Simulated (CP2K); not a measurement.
# One shape, several levels: C4H11As (tert-butylarsine)

We compute a comparison of 3 runs (BLYP-D3(BJ)/DZVP-MOLOPT-SR-GTH, PBE/DZVP-MOLOPT-SR-GTH, revPBE-D3(BJ)/TZV2P-MOLOPT-PBE-GTH) of C4H11As (tert-butylarsine). 

Program for the calculation: CP2K 2026.2.

2 further runs of the same task are left out: 1 that didn't finish, 1 set aside as unsound or not needed.

## 1. Starting point

C4H11As has 16 atoms, charge 0, and is taken as a singlet. As SMILES, `CC(C)(C)[AsH2]`. Geometry: relaxed at PBE0-D4/def2-TZVP. This is one conformer, not always the lowest.

Bond lengths: C1–C2 1.520 Å, C2–C3 1.523 Å, C2–C4 1.523 Å, C2–As5 2.001 Å, C1–H6 1.092 Å, C1–H7 1.097 Å, C1–H8 1.092 Å, C3–H9 1.093 Å, C3–H10 1.093 Å, C3–H11 1.096 Å, C4–H12 1.093 Å, C4–H13 1.093 Å, C4–H14 1.096 Å, As5–H15 1.525 Å, As5–H16 1.525 Å. Some angles: C1–C2–C3 110.3°, C1–C2–C4 110.3°, C1–C2–As5 112.0°, C3–C2–C4 110.1°, C3–C2–As5 107.0°, C4–C2–As5 107.0°, C2–C1–H6 111.6°, C2–C1–H7 110.0°, C2–C1–H8 111.6°, C2–C3–H9 111.8°.

## 2. The energy at BLYP-D3(BJ)/DZVP-MOLOPT-SR-GTH (core potential) (run 1)

Input file molecule.xyz:

```xyz
16

C     -0.717890     0.539940    -1.081360
C      0.054860    -0.041520     0.091200
C      1.484990     0.483340     0.094820
C      0.055130    -1.563360     0.022190
As    -0.758180     0.464170     1.848200
H     -0.738750     1.631540    -1.046800
H     -0.245750     0.243470    -2.026510
H     -1.750400     0.183790    -1.098030
H      2.061280     0.083870     0.933440
H      1.513620     1.574770     0.153010
H      1.993890     0.187820    -0.829660
H     -0.960890    -1.967220     0.027040
H      0.600330    -2.007020     0.859390
H      0.538760    -1.895410    -0.903450
H     -0.937310     1.940600     1.510000
H     -2.193680     0.141230     1.446500
```

Input file mol.inp:

```
&GLOBAL
    PROJECT mol
    RUN_TYPE ENERGY
    PRINT_LEVEL MEDIUM
&END GLOBAL
&FORCE_EVAL
    METHOD QS
    &DFT
        BASIS_SET_FILE_NAME BASIS_MOLOPT
        POTENTIAL_FILE_NAME GTH_POTENTIALS
        CHARGE 0
        MULTIPLICITY 1
        &QS
            METHOD GPW
            EPS_DEFAULT 1.0E-10
        &END QS
        &MGRID
            CUTOFF 400
            REL_CUTOFF 50
            NGRIDS 4
        &END MGRID
        &POISSON
            PERIODIC NONE
            POISSON_SOLVER MULTIPOLE
        &END POISSON
        &SCF
            SCF_GUESS ATOMIC
            EPS_SCF 1.0E-06
            MAX_SCF 30
            &OT ON
                MINIMIZER CG
                PRECONDITIONER FULL_SINGLE_INVERSE
            &END OT
            &OUTER_SCF
                EPS_SCF 1.0E-06
                MAX_SCF 10
            &END OUTER_SCF
        &END SCF
        &XC
            &XC_FUNCTIONAL BLYP
            &END XC_FUNCTIONAL
            &VDW_POTENTIAL
                POTENTIAL_TYPE PAIR_POTENTIAL
                &PAIR_POTENTIAL
                    TYPE DFTD3(BJ)
                    PARAMETER_FILE_NAME dftd3.dat
                    REFERENCE_FUNCTIONAL BLYP
                    R_CUTOFF 15
                &END PAIR_POTENTIAL
            &END VDW_POTENTIAL
        &END XC
        &PRINT
            &MOMENTS
                PERIODIC F
                REFERENCE COM
                MAX_MOMENT 1
            &END MOMENTS
            &MO_CUBES
                NLUMO 5
                NHOMO -1
                WRITE_CUBE F
            &END MO_CUBES
            &HIRSHFELD OFF
            &END HIRSHFELD
        &END PRINT
    &END DFT
    &SUBSYS
        &CELL
            ABC [angstrom] 11.3 10.9 10.9
            PERIODIC NONE
        &END CELL
        &TOPOLOGY
            COORD_FILE_NAME molecule.xyz
            COORD_FILE_FORMAT XYZ
            &CENTER_COORDINATES
            &END CENTER_COORDINATES
        &END TOPOLOGY
        &KIND C
            BASIS_SET DZVP-MOLOPT-SR-GTH-q4
            POTENTIAL GTH-BLYP-q4
        &END KIND
        &KIND As
            BASIS_SET DZVP-MOLOPT-SR-GTH-q5
            POTENTIAL GTH-BLYP-q5
        &END KIND
        &KIND H
            BASIS_SET DZVP-MOLOPT-SR-GTH-q1
            POTENTIAL GTH-BLYP-q1
        &END KIND
    &END SUBSYS
&END FORCE_EVAL
```

On the command line:

```
$ OMP_NUM_THREADS=1 cp2k.psmp mol.inp > mol.out
```

The log of the run:

```text
CP2K| version string:                                       CP2K version 2026.2
[...]
 GLOBAL| Method name                                                        CP2K
[...]
 GLOBAL| Run type                                                         ENERGY
[...]
 DFT| Spin restricted Kohn-Sham (RKS) calculation                            RKS
 DFT| Multiplicity                                                             1
[...]
 DFT| Charge                                                                   0
[...]
 FUNCTIONAL| BECKE88:
 FUNCTIONAL| LYP:
[...]
 QS| Method:                                                                 GPW
[...]
 QS| Density cutoff [a.u.]:                                                200.0
[...]
 QS| Relative density cutoff [a.u.]:                                        25.0
[...]
                             - Atoms:                                         16
[...]
                             - Spherical basis functions:                    120
[...]
 Number of electrons:                                                         32
[...]
     1 OT CG       0.80E-01    2.9     0.11959824       -32.0439802659 -3.20E+01
[...]
  *** SCF run converged in    28 steps ***
[...]
  Overlap energy of the core charge distribution:               0.00000329517444
  Self energy of the core charge distribution:                -82.48141938302608
  Core Hamiltonian energy:                                     25.53153518155826
  Hartree energy:                                              33.92626730954940
  Exchange-correlation energy:                                -12.39909473198434
  Dispersion energy:                                           -0.03170226745052
  Total energy:                                               -35.45441059617885
[...]
 ENERGY| Total FORCE_EVAL ( QS ) energy [hartree]            -35.454410596178853
[...]
```

It took 2.6 min on 1 thread of Intel Xeon at 2.70GHz, shared host; peak memory 1.1 GiB.

## 3. The energy at PBE/DZVP-MOLOPT-SR-GTH (core potential) (run 2)

Input file mol.inp:

```
&GLOBAL
  PROJECT_NAME mol
  RUN_TYPE ENERGY
  PRINT_LEVEL MEDIUM
&END GLOBAL
&FORCE_EVAL
  METHOD QUICKSTEP
  &DFT
    BASIS_SET_FILE_NAME BASIS_MOLOPT
    POTENTIAL_FILE_NAME GTH_POTENTIALS
    &QS
      METHOD GPW
      EPS_DEFAULT 1.0E-10
    &END QS
    &MGRID
      CUTOFF 400
      REL_CUTOFF 50
      NGRIDS 4
    &END MGRID
    &POISSON
      PERIODIC NONE
      POISSON_SOLVER MULTIPOLE
    &END POISSON
    &SCF
      SCF_GUESS ATOMIC
      EPS_SCF 1.0E-06
      MAX_SCF 80
      ADDED_MOS 3
      &DIAGONALIZATION
        ALGORITHM STANDARD
      &END DIAGONALIZATION
      &MIXING
        METHOD BROYDEN_MIXING
        ALPHA 0.3
        NBUFFER 8
      &END MIXING
    &END SCF
    &XC
      &XC_FUNCTIONAL PBE
      &END XC_FUNCTIONAL
    &END XC
    &PRINT
      &MOMENTS
        PERIODIC F
        REFERENCE COM
        MAX_MOMENT 1
      &END MOMENTS
      &MO ON
        ENERGIES T
        OCCUPATION_NUMBERS T
        NDIGITS 6
        &EACH
          QS_SCF 0
        &END EACH
        ADD_LAST NUMERIC
      &END MO
      &HIRSHFELD OFF
      &END HIRSHFELD
    &END PRINT
  &END DFT
  &SUBSYS
    &CELL
      ABC 11.3 10.9 10.9
      PERIODIC NONE
    &END CELL
    &COORD
      C     -0.717890     0.539940    -1.081360
      C      0.054860    -0.041520     0.091200
      C      1.484990     0.483340     0.094820
      C      0.055130    -1.563360     0.022190
      As    -0.758180     0.464170     1.848200
      H     -0.738750     1.631540    -1.046800
      H     -0.245750     0.243470    -2.026510
      H     -1.750400     0.183790    -1.098030
      H      2.061280     0.083870     0.933440
      H      1.513620     1.574770     0.153010
      H      1.993890     0.187820    -0.829660
      H     -0.960890    -1.967220     0.027040
      H      0.600330    -2.007020     0.859390
      H      0.538760    -1.895410    -0.903450
      H     -0.937310     1.940600     1.510000
      H     -2.193680     0.141230     1.446500
    &END COORD
    &TOPOLOGY
      &CENTER_COORDINATES
      &END CENTER_COORDINATES
    &END TOPOLOGY
    &KIND C
      BASIS_SET DZVP-MOLOPT-SR-GTH-q4
      POTENTIAL GTH-PBE-q4
    &END KIND
    &KIND As
      BASIS_SET DZVP-MOLOPT-SR-GTH-q5
      POTENTIAL GTH-PBE-q5
    &END KIND
    &KIND H
      BASIS_SET DZVP-MOLOPT-SR-GTH-q1
      POTENTIAL GTH-PBE-q1
    &END KIND
  &END SUBSYS
&END FORCE_EVAL
```

On the command line:

```
$ OMP_NUM_THREADS=1 cp2k.psmp -i mol.inp -o mol.out
```

The log of the run:

```text
CP2K| version string:                                       CP2K version 2026.2
[...]
 GLOBAL| Method name                                                        CP2K
[...]
 GLOBAL| Run type                                                         ENERGY
[...]
 DFT| Spin restricted Kohn-Sham (RKS) calculation                            RKS
 DFT| Multiplicity                                                             1
[...]
 DFT| Charge                                                                   0
[...]
 FUNCTIONAL| PBE:
 QS| Method:                                                                 GPW
[...]
 QS| Density cutoff [a.u.]:                                                200.0
[...]
 QS| Relative density cutoff [a.u.]:                                        25.0
[...]
                             - Atoms:                                         16
[...]
                             - Spherical basis functions:                    120
[...]
 Number of electrons:                                                         32
[...]
     1 NoMix/Diag. 0.30E+00    3.4     0.90711751       -33.9467399304 -3.39E+01
[...]
    18 Broy./Diag. 0.30E+00    4.5     0.00000087       -35.5621797111 -7.14E-07
  *** SCF run converged in    18 steps ***
[...]
  Overlap energy of the core charge distribution:               0.00000335992715
  Self energy of the core charge distribution:                -82.41749485913752
  Core Hamiltonian energy:                                     25.36928868873427
  Hartree energy:                                              34.01569200213414
  Exchange-correlation energy:                                -12.52966890273555
  Total energy:                                               -35.56217971107750
[...]
 ENERGY| Total FORCE_EVAL ( QS ) energy [hartree]            -35.562179711077505
[...]
```

Wall time 77 s (1 thread of Intel Xeon at 2.70GHz, shared host); peak memory 1.8 GiB.

## 4. The energy at revPBE-D3(BJ)/TZV2P-MOLOPT-PBE-GTH (core potential) (run 3)

Input file gas.inp:

```
&FORCE_EVAL
 METHOD Quickstep
 &DFT
  BASIS_SET_FILE_NAME BASIS_MOLOPT_UZH
  POTENTIAL_FILE_NAME POTENTIAL_UZH
  ! Quickstep
  &QS
   METHOD GPW
   EPS_DEFAULT 1.0E-10
  &END QS
  &MGRID
   CUTOFF 400
   REL_CUTOFF 50
   NGRIDS 4
  &END MGRID
  &POISSON
   PERIODIC NONE
   POISSON_SOLVER MULTIPOLE
  &END POISSON
  &SCF
   SCF_GUESS ATOMIC
   EPS_SCF 1.0E-06
   MAX_SCF 150
   ADDED_MOS 3
   &DIAGONALIZATION
    ALGORITHM STANDARD
   &END DIAGONALIZATION
   &MIXING
    METHOD PULAY_MIXING
    ALPHA 0.3
    NBUFFER 4
   &END MIXING
  &END SCF
  ! functional
  &XC
   &XC_FUNCTIONAL
    &PBE
     PARAMETRIZATION REVPBE
    &END PBE
   &END XC_FUNCTIONAL
   &VDW_POTENTIAL
    POTENTIAL_TYPE PAIR_POTENTIAL
    &PAIR_POTENTIAL
     TYPE DFTD3(BJ)
     PARAMETER_FILE_NAME dftd3.dat
     REFERENCE_FUNCTIONAL revPBE
     R_CUTOFF 15
    &END PAIR_POTENTIAL
   &END VDW_POTENTIAL
  &END XC
  &PRINT
   &MOMENTS
    PERIODIC F
    REFERENCE COM
    MAX_MOMENT 1
   &END MOMENTS
   &MO ON
    ENERGIES T
    OCCUPATION_NUMBERS T
    NDIGITS 6
    &EACH
     QS_SCF 0
    &END EACH
    ADD_LAST NUMERIC
   &END MO
   &HIRSHFELD OFF
   &END HIRSHFELD
  &END PRINT
 &END DFT
 ! atoms, cell and kinds
 &SUBSYS
  &CELL
   ABC 11.3 10.9 10.9
   PERIODIC NONE
  &END CELL
  &COORD
   C      4.998310     6.023150     4.457795
   C      5.771060     5.441690     5.630355
   C      7.201190     5.966550     5.633975
   C      5.771330     3.919850     5.561345
   As     4.958020     5.947380     7.387355
   H      4.977450     7.114750     4.492355
   H      5.470450     5.726680     3.512645
   H      3.965800     5.667000     4.441125
   H      7.777480     5.567080     6.472595
   H      7.229820     7.057980     5.692165
   H      7.710090     5.671030     4.709495
   H      4.755310     3.515990     5.566195
   H      6.316530     3.476190     6.398545
   H      6.254960     3.587800     4.635705
   H      4.778890     7.423810     7.049155
   H      3.522520     5.624440     6.985655
  &END COORD
  &KIND C
   BASIS_SET TZV2P-MOLOPT-PBE-GTH-q4
   POTENTIAL GTH-PBE-q4
  &END KIND
  &KIND As
   BASIS_SET TZV2P-MOLOPT-PBE-GTH-q5
   POTENTIAL GTH-PBE-q5
  &END KIND
  &KIND H
   BASIS_SET TZV2P-MOLOPT-PBE-GTH-q1
   POTENTIAL GTH-PBE-q1
  &END KIND
 &END SUBSYS
&END FORCE_EVAL

&GLOBAL
 PROJECT gas
 RUN_TYPE ENERGY
 PRINT_LEVEL MEDIUM
&END GLOBAL
```

On the command line:

```
$ OMP_NUM_THREADS=1 cp2k.psmp -i gas.inp -o gas.out
```

The log of the run:

```text
CP2K| version string:                                       CP2K version 2026.2
[...]
 GLOBAL| Method name                                                        CP2K
[...]
 GLOBAL| Run type                                                         ENERGY
[...]
 DFT| Spin restricted Kohn-Sham (RKS) calculation                            RKS
 DFT| Multiplicity                                                             1
[...]
 DFT| Charge                                                                   0
[...]
 FUNCTIONAL| PBE:
[...]
 QS| Method:                                                                 GPW
[...]
 QS| Density cutoff [a.u.]:                                                200.0
[...]
 QS| Relative density cutoff [a.u.]:                                        25.0
[...]
                             - Atoms:                                         16
[...]
                             - Spherical basis functions:                    299
[...]
 Number of electrons:                                                         32
[...]
     1 NoMix/Diag. 0.30E+00    2.7     0.96152448       -34.9654644605 -3.50E+01
[...]
  *** SCF run converged in    23 steps ***
[...]
  Overlap energy of the core charge distribution:               0.00000346032377
  Self energy of the core charge distribution:                -82.34336211165919
  Core Hamiltonian energy:                                     25.43424411621135
  Hartree energy:                                              33.88197790597411
  Exchange-correlation energy:                                -12.61637208517018
  Dispersion energy:                                           -0.03747651675847
  Total energy:                                               -35.68098523107862
[...]
 ENERGY| Total FORCE_EVAL ( QS ) energy [hartree]            -35.680985231078623
[...]
```

Wall time 94 s (1 thread of Intel Xeon at 2.70GHz, shared host); peak memory 1.4 GiB.

## 5. Overview of the runs

| run | level | core potential | iteration cap | energy (Eh) | dipole moment (D) | HOMO energy (eV) | LUMO energy (eV) | wall time |
| --- | --- | --- | --- | --- | --- | --- | --- | --- |
| 1 | BLYP-D3(BJ)/DZVP-MOLOPT-SR-GTH (core potential) | GTH-BLYP | 30 | -35.454411 | 0.90 | -5.66 | 0.36 | 2.6 min |
| 2 | PBE/DZVP-MOLOPT-SR-GTH (core potential) | GTH-PBE | 80 | -35.562180 | 0.98 | -5.78 | 0.21 | 77 s |
| 3 | revPBE-D3(BJ)/TZV2P-MOLOPT-PBE-GTH (core potential) | GTH-PBE | 150 | -35.680985 | 1.19 | -5.86 | -0.21 | 94 s |

## 6. Results

```
                quantity          value
     run 3: total energy   -35.68099 Eh
    run 3: dipole moment         1.19 D
      run 3: HOMO energy       -5.86 eV
      run 3: LUMO energy       -0.21 eV
    run 3: HOMO–LUMO gap        5.65 eV
run 3: dispersion energy  -98.39 kJ/mol
```

What this shows: The dipole moment (its size) runs from 0.90 D (BLYP-D3(BJ)/DZVP-MOLOPT-SR-GTH) to 1.19 D (revPBE-D3(BJ)/TZV2P-MOLOPT-PBE-GTH). The two ends differ in method and basis. The HOMO–LUMO gap runs from 5.65 eV (revPBE-D3(BJ)/TZV2P-MOLOPT-PBE-GTH) to 6.01 eV (BLYP-D3(BJ)/DZVP-MOLOPT-SR-GTH). Totals of different functionals can't be ranked against each other. All runs together took 5.4 min, the longest 2.6 min.
